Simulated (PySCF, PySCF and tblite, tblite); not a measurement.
# C₆H₁₄OSi: a path driven as rotation about a bond, and NMR exchange

Aim: the barrier and rate of rotation about a bond in C₆H₁₄OSi (`CO[SiH]1CCCCC1`), and what it does to NMR lines.

Computed with tblite 0.8.0 (tight binding) and PySCF 2.14.0 (DFT, with response routines of our own); each step states its level. Atoms count from 0 throughout.

## (1) The molecule as given

22 atoms, charge 0, multiplicity 1; geometry from: force field or distance geometry start.

Bonds of the start (Å): C0–H10 1.09, C0–H8 1.09, C0–H9 1.10, C0–O1 1.44, C3–C4 1.54, C3–H12 1.08, C3–H13 1.09, C4–C5 1.54, C4–H14 1.09, C4–H15 1.10, C5–C6 1.54, C5–H16 1.09, C5–H17 1.10, C6–C7 1.54, C6–H18 1.10, C6–H19 1.11, C7–H20 1.09, C7–H21 1.10, O1–Si2 1.66, Si2–C3 1.90, Si2–C7 1.88, Si2–H11 1.48.

## (2) GFN2-xTB relaxation, start minimum

Job settings and geometry (Å):

```
{"job": {"xc": "GFN2-xTB", "basis": "xTB", "kind": "relax"}, "charge": 0, "multiplicity": 1}
C      3.414100    -0.177600    -0.643300
O      2.223000     0.582800    -0.897100
Si     0.928700     0.358500     0.123300
C     -0.451800     1.638400    -0.163400
C     -1.787600     1.221400     0.489100
C     -2.292600    -0.159200     0.029200
C     -1.374600    -1.311000     0.468800
C      0.026000    -1.270200    -0.161000
H      4.154000     0.098600    -1.395300
H      3.211600    -1.251400    -0.730000
H      3.821800     0.051400     0.342500
H      1.370600     0.421900     1.532300
H     -0.598000     1.757400    -1.224600
H     -0.129500     2.599800     0.240900
H     -1.702000     1.244400     1.577900
H     -2.544100     1.975800     0.232500
H     -2.406600    -0.170800    -1.055100
H     -3.284700    -0.326900     0.461600
H     -1.855000    -2.260700     0.211200
H     -1.281500    -1.304300     1.572900
H      0.624800    -2.090300     0.231700
H     -0.076700    -1.428100    -1.244800
```

Started as:

```
$ OMP_NUM_THREADS=1 python ens_run.py task.json out
```

The driver reads the study from task.json and runs its stages one after another.

The program printed:

```text
step      E/eV     max force
  0    -702.63054    1.161
  1    -702.67086    0.696
  2    -702.69302    0.374
  3    -702.70866    0.397
  4    -702.72382    0.322
  5    -702.73503    0.274
  6    -702.74552    0.221
  7    -702.75332    0.223
  8    -702.75859    0.153
  9    -702.76213    0.136
 10    -702.76521    0.138
 11    -702.76872    0.209
 12    -702.77312    0.237
 13    -702.77798    0.185
 14    -702.78219    0.133
 15    -702.78533    0.105
 16    -702.78780    0.104
 17    -702.78983    0.099
 18    -702.79158    0.098
 19    -702.79312    0.088
 20    -702.79451    0.075
 21    -702.79571    0.085
 22    -702.79662    0.073
 23    -702.79730    0.059
 24    -702.79798    0.061
 25    -702.79882    0.074
 26    -702.79980    0.077
 27    -702.80074    0.067
 28    -702.80150    0.064
 29    -702.80217    0.069
 30    -702.80289    0.067
 31    -702.80360    0.056
 32    -702.80409    0.043
 33    -702.80440    0.037
 34    -702.80467    0.037
 35    -702.80499    0.042
 36    -702.80536    0.040
 37    -702.80575    0.037
 38    -702.80616    0.045
 39    -702.80668    0.055
 40    -702.80730    0.073
 41    -702.80793    0.063
 42    -702.80845    0.053
 43    -702.80890    0.041
 44    -702.80938    0.048
 45    -702.80985    0.050
 46    -702.81019    0.035
 47    -702.81037    0.026
 48    -702.81050    0.024
 49    -702.81063    0.028
 50    -702.81076    0.024
 51    -702.81090    0.024
 52    -702.81104    0.030
 53    -702.81123    0.041
 54    -702.81146    0.043
 55    -702.81170    0.033
 56    -702.81188    0.028
 57    -702.81200    0.025
 58    -702.81209    0.020
 59    -702.81217    0.018
 60    -702.81226    0.021
 61    -702.81236    0.022
 62    -702.81249    0.028
 63    -702.81266    0.026
 64    -702.81285    0.028
 65    -702.81301    0.028
 66    -702.81312    0.024
 67    -702.81321    0.021
 68    -702.81327    0.015
 69    -702.81332    0.014
 70    -702.81336    0.013
 71    -702.81339    0.015
 72    -702.81341    0.011
 73    -702.81344    0.010
 74    -702.81346    0.011
 75    -702.81348    0.015
 76    -702.81351    0.016
 77    -702.81353    0.012
 78    -702.81355    0.012
 79    -702.81357    0.010
 80    -702.81358    0.010
 81    -702.81360    0.009
 82    -702.81361    0.007
 83    -702.81362    0.006
 84    -702.81363    0.006
 85    -702.81364    0.010
 86    -702.81365    0.011
 87    -702.81367    0.011
 88    -702.81369    0.010
 89    -702.81370    0.010
 90    -702.81372    0.012
 91    -702.81375    0.014
 92    -702.81378    0.012
 93    -702.81380    0.011
 94    -702.81382    0.010
 95    -702.81384    0.010
 96    -702.81386    0.012
 97    -702.81388    0.010
 98    -702.81391    0.013
 99    -702.81393    0.014
100    -702.81396    0.012
101    -702.81399    0.011
102    -702.81401    0.009
103    -702.81403    0.008
104    -702.81404    0.007
105    -702.81406    0.010
106    -702.81407    0.007
107    -702.81407    0.004
108    -702.81408    0.003
109    -702.81408    0.005
110    -702.81408    0.005
111    -702.81409    0.003
112    -702.81409    0.003
```

Relaxing gained 0.184 eV and moved the atoms by 0.19 Å on average (rms).

## (3) Relaxed scan, rotation

Job settings and geometry (Å):

```
{"job": {"xc": "GFN2-xTB", "basis": "xTB", "coordinate": [["t", [3, 2, 1, 0], 0.3333333333333333], ["t", [7, 2, 1, 0], 0.3333333333333333], ["t", [11, 2, 1, 0], 0.3333333333333333]], "kind": "drive"}, "charge": 0, "multiplicity": 1}
C      3.354007    -0.084281    -0.763945
O      2.138183     0.595138    -0.697995
Si     0.886906     0.287193     0.296939
C     -0.382913     1.618576    -0.124950
C     -1.739074     1.221567     0.446978
C     -2.215832    -0.138996    -0.056468
C     -1.421958    -1.312354     0.512755
C      0.007658    -1.368366    -0.022873
H      3.960761     0.383776    -1.539527
H      3.200913    -1.137106    -1.011151
H      3.880543    -0.024187     0.191138
H      1.313529     0.337697     1.707301
H     -0.470607     1.736432    -1.205801
H     -0.094930     2.591301     0.272322
H     -1.677785     1.194587     1.537437
H     -2.485034     1.976406     0.180174
H     -2.154715    -0.158158    -1.147208
H     -3.266930    -0.264636     0.217891
H     -1.942318    -2.243048     0.267694
H     -1.397227    -1.227051     1.601481
H      0.525177    -2.214507     0.433632
H     -0.028765    -1.570057    -1.096673
```

The program printed:

```text
point  coordinate     E/eV
  0     70.800     -702.80235
  1     85.800     -702.77525
  2    100.800     -702.74392
  3    115.800     -702.71675
  4    131.000     -702.70840
  5    146.200     -702.71829
  6    161.200     -702.73400
  7    176.100     -702.74510
```

The highest point is number 4, 2.2 kcal/mol above the first.

## (4) Nudged elastic band, leg 1

Changed since step 3:

```diff
@@ -1,2 +1,2 @@
-{"job": {"xc": "GFN2-xTB", "basis": "xTB", "coordinate": [["t", [3, 2, 1, 0], 0.3333333333333333], ["t", [7, 2, 1, 0], 0.3333333333333333], ["t", [11, 2, 1, 0], 0.3333333333333333]], "kind": "drive"}, "charge": 0, "multiplicity": 1}
+{"job": {"xc": "GFN2-xTB", "basis": "xTB", "kind": "neb"}, "charge": 0, "multiplicity": 1}
 C      3.354007    -0.084281    -0.763945
```

The program printed:

```text
image   E - E0 / eV
  0       0.0000
  1       0.0260
  2       0.0692
  3       0.1063
  4       0.0921
  5       0.0766
  6       0.0651
```

The highest point is number 3, 2.5 kcal/mol above the first.

## (5) Saddle search, leg 1

Job settings and geometry (Å):

```
{"job": {"xc": "GFN2-xTB", "basis": "xTB", "kind": "saddle"}, "charge": 0, "multiplicity": 1}
C      3.240324    -0.137591    -0.843780
O      2.424195     0.573529     0.036932
Si     0.905330     0.340480     0.569140
C     -0.342896     1.593369    -0.119728
C     -1.740149     1.209334     0.362057
C     -2.171249    -0.177053    -0.112523
C     -1.369474    -1.319604     0.508491
C      0.097961    -1.310240     0.082336
H      3.531516     0.516319    -1.668983
H      2.736133    -1.017805    -1.246173
H      4.137423    -0.459137    -0.309830
H      1.054665     0.470113     2.021632
H     -0.336953     1.603324    -1.212472
H     -0.120763     2.611683     0.200961
H     -1.758073     1.233122     1.454240
H     -2.468345     1.943146     0.004313
H     -2.083419    -0.227008    -1.201161
H     -3.225806    -0.319281     0.138530
H     -1.831425    -2.267839     0.217368
H     -1.428135    -1.244474     1.596260
H      0.607577    -2.167528     0.524555
H      0.141565    -1.446858    -1.002165
```

The program printed:

```text
step      E/eV     max force
  0    -702.70778   0.0297
  1    -702.71204   0.1003
  2    -702.71026   0.0341
  3    -702.71181   0.0185
  4    -702.71370   0.0297
  5    -702.71463   0.0780
  6    -702.71426   0.0161
  7    -702.71488   0.0197
  8    -702.71539   0.0227
  9    -702.71577   0.0241
 10    -702.71604   0.0323
 11    -702.71635   0.0186
 12    -702.71665   0.0455
 13    -702.71652   0.0081
 14    -702.71672   0.0150
 15    -702.71690   0.0185
 16    -702.71709   0.0114
 17    -702.71727   0.0286
 18    -702.71718   0.0051
 19    -702.71730   0.0096
 20    -702.71741   0.0118
 21    -702.71751   0.0075
 22    -702.71763   0.0181
 23    -702.71772   0.0226
 24    -702.71781   0.0234
 25    -702.71788   0.0162
 26    -702.71794   0.0145
 27    -702.71796   0.0077
 28    -702.71798   0.0077
 29    -702.71799   0.0046
 30    -702.71799   0.0022
lowest wavenumbers (cm-1): -98.2 51.7 77.8 114.0 192.5 210.1
```

Point group C1; 1 imaginary mode, 98i cm⁻¹, carried by O1, C0, H8. Steps downhill from it reached both ends.

## (6) Shieldings, start: BP86/pcSseg-1 in methanol

Job settings and geometry (Å):

```
{"job": {"kind": "nmr", "xc": "BP86", "basis": "pcSseg-1", "solvent": "methanol", "pop": false}, "charge": 0, "multiplicity": 1}
C      3.354007    -0.084281    -0.763945
O      2.138183     0.595138    -0.697995
Si     0.886906     0.287193     0.296939
C     -0.382913     1.618576    -0.124950
C     -1.739074     1.221567     0.446978
C     -2.215832    -0.138996    -0.056468
C     -1.421958    -1.312354     0.512755
C      0.007658    -1.368366    -0.022873
H      3.960761     0.383776    -1.539527
H      3.200913    -1.137106    -1.011151
H      3.880543    -0.024187     0.191138
H      1.313529     0.337697     1.707301
H     -0.470607     1.736432    -1.205801
H     -0.094930     2.591301     0.272322
H     -1.677785     1.194587     1.537437
H     -2.485034     1.976406     0.180174
H     -2.154715    -0.158158    -1.147208
H     -3.266930    -0.264636     0.217891
H     -1.942318    -2.243048     0.267694
H     -1.397227    -1.227051     1.601481
H      0.525177    -2.214507     0.433632
H     -0.028765    -1.570057    -1.096673
```

The program printed:

```text
coarse grid: 17912 points
cycle   1  E = -601.5161784698  dE =  6.688e-01  |g| = 9.659e-01  |ddm| = 4.153e+00
cycle   2  E = -601.0453458094  dE =  4.708e-01  |g| = 1.770e+00  |ddm| = 2.933e+00
cycle   3  E = -601.7119579424  dE = -6.666e-01  |g| = 2.303e-01  |ddm| = 2.300e+00
cycle   4  E = -601.7210572795  dE = -9.099e-03  |g| = 8.802e-02  |ddm| = 2.519e-01
cycle   5  E = -601.7227694504  dE = -1.712e-03  |g| = 1.837e-02  |ddm| = 9.422e-02
cycle   6  E = -601.7228447112  dE = -7.526e-05  |g| = 5.632e-03  |ddm| = 2.471e-02
cycle   7  E = -601.7228521509  dE = -7.440e-06  |g| = 1.292e-03  |ddm| = 5.594e-03
final grid: 165592 points
cycle   8  E = -601.8049210548  dE = -8.292e-05  |g| = 1.142e-02  |ddm| = 4.410e-02
cycle   9  E = -601.8048548355  dE =  6.622e-05  |g| = 2.169e-02  |ddm| = 2.384e-02
cycle  10  E = -601.8049452455  dE = -9.041e-05  |g| = 2.135e-03  |ddm| = 1.762e-02
cycle  11  E = -601.8049462430  dE = -9.975e-07  |g| = 4.102e-04  |ddm| = 2.283e-03
cycle  12  E = -601.8049462369  dE =  6.095e-09  |g| = 8.970e-05  |ddm| = 4.516e-04
cycle  13  E = -601.8049462383  dE = -1.423e-09  |g| = 4.024e-05  |ddm| = 1.004e-04
cycle  14  E = -601.8049462387  dE = -3.904e-10  |g| = 5.026e-06  |ddm| = 3.533e-05
converged SCF energy = -601.8049462387

GIAO shielding tensors (ppm)
atom      isotropic    diamagn.    paramagn.     s11        s22        s33       span
  0 C      127.159     241.826    -114.667     98.236    101.131    182.109     83.873
  1 O      313.837     399.170     -85.333    260.047    337.637    343.828     83.781
  2 Si     337.416     882.985    -545.570    294.596    326.052    391.599     97.003
  3 C      164.230     254.629     -90.399    152.852    158.844    180.994     28.142
  4 C      152.664     248.748     -96.084    141.574    146.905    169.512     27.938
  5 C      147.369     248.714    -101.345    141.193    150.149    150.764      9.571
  6 C      153.082     248.529     -95.447    141.341    147.581    170.325     28.984
  7 C      163.989     255.494     -91.505    154.766    161.669    175.532     20.766
  8 H       27.668      26.735       0.933     23.255     25.227     34.523     11.268
  9 H       27.729      28.786      -1.057     23.069     26.027     34.092     11.022
 10 H       27.803      27.307       0.496     23.880     25.127     34.402     10.522
 11 H       26.598      31.545      -4.947     23.609     25.275     30.909      7.300
 12 H       30.923      33.168      -2.246     27.463     29.601     35.705      8.242
 13 H       30.495      31.333      -0.838     25.922     28.735     36.828     10.905
 14 H       30.399      31.450      -1.051     27.098     28.779     35.322      8.224
 15 H       29.531      29.370       0.161     23.763     28.288     36.543     12.780
 16 H       30.624      31.986      -1.363     27.763     29.003     35.106      7.342
 17 H       29.870      29.097       0.773     24.805     28.422     36.382     11.577
 18 H       29.495      29.772      -0.276     23.798     28.242     36.446     12.649
 19 H       30.384      31.598      -1.214     27.011     28.802     35.341      8.330
 20 H       30.325      31.982      -1.657     25.584     28.809     36.582     10.998
 21 H       30.914      33.483      -2.569     27.233     29.668     35.842      8.609
```

Run time: 30 s. Hardware: 1 thread of Arm Neoverse V2, shared host; peak memory 0.92 GiB.

Key values: HOMO -6.09 eV, LUMO 0.25 eV; dipole 1.24 D.

## (7) Shieldings, saddle of leg 1: BP86/pcSseg-1 in methanol

Job settings and geometry (Å):

```
{"job": {"kind": "nmr", "xc": "BP86", "basis": "pcSseg-1", "solvent": "methanol", "pop": false}, "charge": 0, "multiplicity": 1}
C      3.189908    -0.157713    -0.881238
O      2.409418     0.566101     0.021305
Si     0.912013     0.321749     0.612828
C     -0.319175     1.618812    -0.023647
C     -1.741687     1.216488     0.359038
C     -2.132148    -0.154435    -0.189838
C     -1.387532    -1.311571     0.472962
C      0.100740    -1.328162     0.127585
H      3.052216     0.228966    -1.894453
H      2.935648    -1.219140    -0.868736
H      4.236738    -0.038347    -0.595672
H      1.109190     0.412331     2.063170
H     -0.260377     1.718087    -1.110206
H     -0.103099     2.605335     0.387232
H     -1.830950     1.202443     1.447675
H     -2.448455     1.961288    -0.018672
H     -1.945504    -0.176221    -1.266499
H     -3.205371    -0.299258    -0.038705
H     -1.847653    -2.253089     0.158177
H     -1.504647    -1.234704     1.556143
H      0.573240    -2.175454     0.627986
H      0.207485    -1.503506    -0.946435
```

The program printed:

```text
coarse grid: 17912 points
cycle   1  E = -601.5162541878  dE =  6.539e-01  |g| = 9.651e-01  |ddm| = 4.156e+00
cycle   2  E = -601.0665478880  dE =  4.497e-01  |g| = 1.747e+00  |ddm| = 2.776e+00
cycle   3  E = -601.7115938379  dE = -6.450e-01  |g| = 2.210e-01  |ddm| = 2.147e+00
cycle   4  E = -601.7198263873  dE = -8.233e-03  |g| = 8.756e-02  |ddm| = 2.437e-01
cycle   5  E = -601.7215269678  dE = -1.701e-03  |g| = 1.782e-02  |ddm| = 9.386e-02
cycle   6  E = -601.7215978952  dE = -7.093e-05  |g| = 4.968e-03  |ddm| = 2.383e-02
cycle   7  E = -601.7216034330  dE = -5.538e-06  |g| = 1.283e-03  |ddm| = 5.192e-03
final grid: 165592 points
cycle   8  E = -601.8032281278  dE = -7.498e-05  |g| = 1.075e-02  |ddm| = 4.238e-02
cycle   9  E = -601.8031697047  dE =  5.842e-05  |g| = 2.038e-02  |ddm| = 2.221e-02
cycle  10  E = -601.8032496814  dE = -7.998e-05  |g| = 2.039e-03  |ddm| = 1.634e-02
cycle  11  E = -601.8032505170  dE = -8.356e-07  |g| = 3.724e-04  |ddm| = 2.123e-03
cycle  12  E = -601.8032505467  dE = -2.976e-08  |g| = 7.902e-05  |ddm| = 4.040e-04
cycle  13  E = -601.8032505478  dE = -1.097e-09  |g| = 3.590e-05  |ddm| = 9.225e-05
cycle  14  E = -601.8032505481  dE = -3.133e-10  |g| = 4.794e-06  |ddm| = 3.160e-05
converged SCF energy = -601.8032505481

GIAO shielding tensors (ppm)
atom      isotropic    diamagn.    paramagn.     s11        s22        s33       span
  0 C      126.888     243.076    -116.187     99.081    100.614    180.970     81.888
  1 O      325.504     397.795     -72.290    268.465    341.128    366.919     98.454
  2 Si     336.415     882.014    -545.599    292.411    329.954    386.879     94.468
  3 C      162.354     255.087     -92.733    152.448    156.516    178.098     25.651
  4 C      153.021     248.868     -95.847    142.223    145.544    171.295     29.072
  5 C      147.467     248.649    -101.182    140.963    150.372    151.065     10.102
  6 C      152.406     248.299     -95.893    142.016    145.469    169.732     27.715
  7 C      166.845     255.521     -88.676    153.567    169.242    177.725     24.157
  8 H       27.657      28.986      -1.329     23.420     25.188     34.363     10.943
  9 H       27.792      29.412      -1.620     23.206     26.579     33.590     10.384
 10 H       27.633      26.339       1.294     23.224     25.238     34.436     11.212
 11 H       26.615      31.281      -4.666     22.703     25.892     31.250      8.547
 12 H       30.851      33.386      -2.535     27.702     29.281     35.570      7.868
 13 H       30.535      31.117      -0.582     25.954     28.778     36.872     10.918
 14 H       30.382      31.311      -0.928     27.071     28.792     35.285      8.214
 15 H       29.568      29.440       0.129     23.767     28.317     36.622     12.855
 16 H       30.588      32.172      -1.585     27.645     29.066     35.051      7.406
 17 H       29.901      29.165       0.736     24.910     28.439     36.353     11.443
 18 H       29.436      29.855      -0.419     23.714     28.251     36.344     12.631
 19 H       30.317      31.384      -1.067     26.862     28.763     35.326      8.464
 20 H       30.435      31.712      -1.277     25.426     28.774     37.104     11.679
 21 H       30.623      33.936      -3.313     27.038     29.454     35.378      8.340
```

It took 40 s on 1 thread of Arm Neoverse V2, shared host; peak memory 0.92 GiB.

Key values: HOMO -5.99 eV, LUMO 0.36 eV; dipole 2.00 D.

Orbitals, density, ELF and potential are computed afterwards from the orbital file.

Frontier orbitals at BP86/pcSseg-1, with the share of their density that lies nearest to each atom:

```csv
orbital,energy (eV),lies on
HOMO,-5.99,O1 29 %; C3 18 %; Si2 8 %
LUMO,0.36,Si2 18 %; H11 12 %; O1 11 %
```

ELF in a plane through or near 7 of the atoms.

Values, 10 rows by 14 columns:
```
0.00 0.00 0.00 0.00 0.00 0.00 0.00 0.00 0.00 0.00 0.00 0.00 0.00 0.00
0.00 0.00 0.00 0.00 0.00 0.00 0.00 0.00 0.00 0.00 0.00 0.00 0.00 0.00
0.00 0.00 0.00 0.00 0.00 0.02 0.42 0.04 0.93 0.98 0.01 0.00 0.00 0.00
0.00 0.00 0.00 0.58 0.71 0.03 0.67 0.53 0.83 0.78 0.01 0.00 0.00 0.00
0.00 0.00 0.26 0.65 0.96 0.03 0.76 0.60 0.70 0.68 0.94 0.46 0.00 0.00
0.00 0.04 0.99 0.92 0.66 0.64 0.13 0.28 0.37 0.82 0.37 0.05 0.00 0.00
0.00 0.00 0.39 0.09 0.52 0.65 0.49 0.29 0.92 0.67 0.64 0.00 0.00 0.00
0.00 0.00 0.00 0.00 0.06 0.02 0.13 0.92 0.32 0.84 0.88 0.00 0.00 0.00
0.00 0.00 0.00 0.00 0.00 0.00 0.04 0.73 0.09 0.00 0.00 0.00 0.00 0.00
0.00 0.00 0.00 0.00 0.00 0.00 0.00 0.00 0.00 0.00 0.00 0.00 0.00 0.00
```
The map spans 13.7 Å across and 10.4 Å up, centred on the molecule. Atoms in the plane (x, y in Å): C0 (-3.3, -0.1), C3 (0.4, -1.6), C4 (1.9, -1.1), C6 (1.4, 1.4), C7 (-0.2, 1.3), H10 (-4.3, -0.3), H18 (1.7, 2.4).

On the surface of density 0.002 e/bohr³ the electrostatic potential runs from -1.48 V near O1 to 0.77 V near H9.

[end of part 1 of 2]
